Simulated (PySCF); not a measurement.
# KLi (Lithium Potassium) at M06-L/def2-TZVP

What is the vertical singlet–triplet gap of KLi (Lithium Potassium) at M06-L/def2-TZVP? The job is set up through a Python script.

The results are computed with PySCF 2.14.0.

4 further runs of the same task are left out: 4 set aside as unsound or not needed.

### Step 1. The molecule

KLi: 2 atoms, total charge 0, spin state singlet. As SMILES, `[Li][K]`. The bond length is the measured one.

Bond lengths: Li1–K2 3.270 Å.

### Step 2. The energy at M06-L/def2-TZVP

File input.py:

```python
from pyscf import gto, dft

mol = gto.Mole()
mol.atom = 'Li 0.000000 0.000000 0.000000; K 0.000000 0.000000 3.270000'
mol.charge = 0
mol.basis = 'def2-tzvp'
mol.verbose = 3
mol.max_memory = 1860
mol.build()

calc0 = dft.RKS(mol)
calc0.xc = 'm06-l'
calc0.grids.level = 5
calc0.conv_tol = 1e-10
calc0.kernel()
if not calc0.converged:
    calc0 = calc0.newton().run(calc0.mo_coeff, calc0.mo_occ)

e_tot = calc0.e_tot
print('E = %.10f Eh' % e_tot)
```

Command:

```bash
$ OMP_NUM_THREADS=1 python input.py
```

The log of the run:

```text
converged SCF energy = -607.405025248028
E = -607.4050252480 Eh
```

It took 2.2 s on 1 thread of AMD EPYC 9R45 (Zen 5), shared host; peak memory 0.27 GiB.

### Step 3. The triplet at the same level

File input.py:

```python
from pyscf import gto, dft

system = gto.Mole()
system.atom = [
    ('Li', (0.000000, 0.000000, 0.000000)),
    ('K', (0.000000, 0.000000, 3.270000)),
]
system.max_memory = 1860
system.spin = 2
system.basis = 'def2-tzvp'
system.charge = 0
system.verbose = 4
system.build()

mf = dft.UKS(system)
mf.xc = 'm06-l'
mf.conv_tol = 1e-10
mf.grids.level = 5
mf.kernel()
if not mf.converged:
    mf = mf.newton().run(mf.mo_coeff, mf.mo_occ)

e_final = mf.e_tot
print('Final energy', e_final)
```

Command:

```bash
$ OMP_NUM_THREADS=1 python input.py
```

The log of the run:

```text
PySCF version 2.14.0

[INPUT] num. atoms = 2
[INPUT] num. electrons = 22
[INPUT] charge = 0
[INPUT] spin (= nelec alpha-beta = 2S) = 2
[INPUT] symmetry False subgroup None
[INPUT] Mole.unit = angstrom
[INPUT] Symbol           X                Y                Z      unit          X                Y                Z       unit  Magmom
[INPUT]  1 Li     0.000000000000   0.000000000000   0.000000000000 AA    0.000000000000   0.000000000000   0.000000000000 Bohr   0.0
[INPUT]  2 K      0.000000000000   0.000000000000   3.270000000000 AA    0.000000000000   0.000000000000   6.179404427328 Bohr   0.0

nuclear repulsion = 9.22418991511926
number of shells = 21
number of NR pGTOs = 85
number of NR cGTOs = 47
basis = def2-tzvp
ecp = {}

[... 34 lines left out ...]
WARN: HOMO -0.0704770419036347 >= LUMO -0.13003601315472
[... 78 lines left out ...]
converged SCF energy = -607.361956313547  <S^2> = 2.0012463  2S+1 = 3.0008308
Final energy -607.3619563135468
```

Run time: 5.4 s. Hardware: 1 thread of AMD EPYC 9R45 (Zen 5), shared host; peak memory 0.28 GiB.

### Step 4. What came out

At M06-L/def2-TZVP:

| quantity | value |
| --- | --- |
| singlet: total energy | -607.40503 Eh |
| singlet: dipole moment | 6.26 D |
| singlet: HOMO energy | -2.49 eV |
| singlet: LUMO energy | -0.77 eV |
| singlet: HOMO–LUMO gap | 1.72 eV |
| triplet: total energy | -607.36196 Eh |
| triplet: dipole moment | 1.23 D |
| triplet: HOMO energy (highest over α and β) | -2.14 eV |
| triplet: LUMO energy (lowest over α and β) | -1.44 eV |
| triplet: ⟨S²⟩ | 2.001 |
| vertical energy of the triplet above the singlet | 1.172 eV |

What this shows: At this shape the triplet lies 1.17 eV (113 kJ/mol) above the singlet.
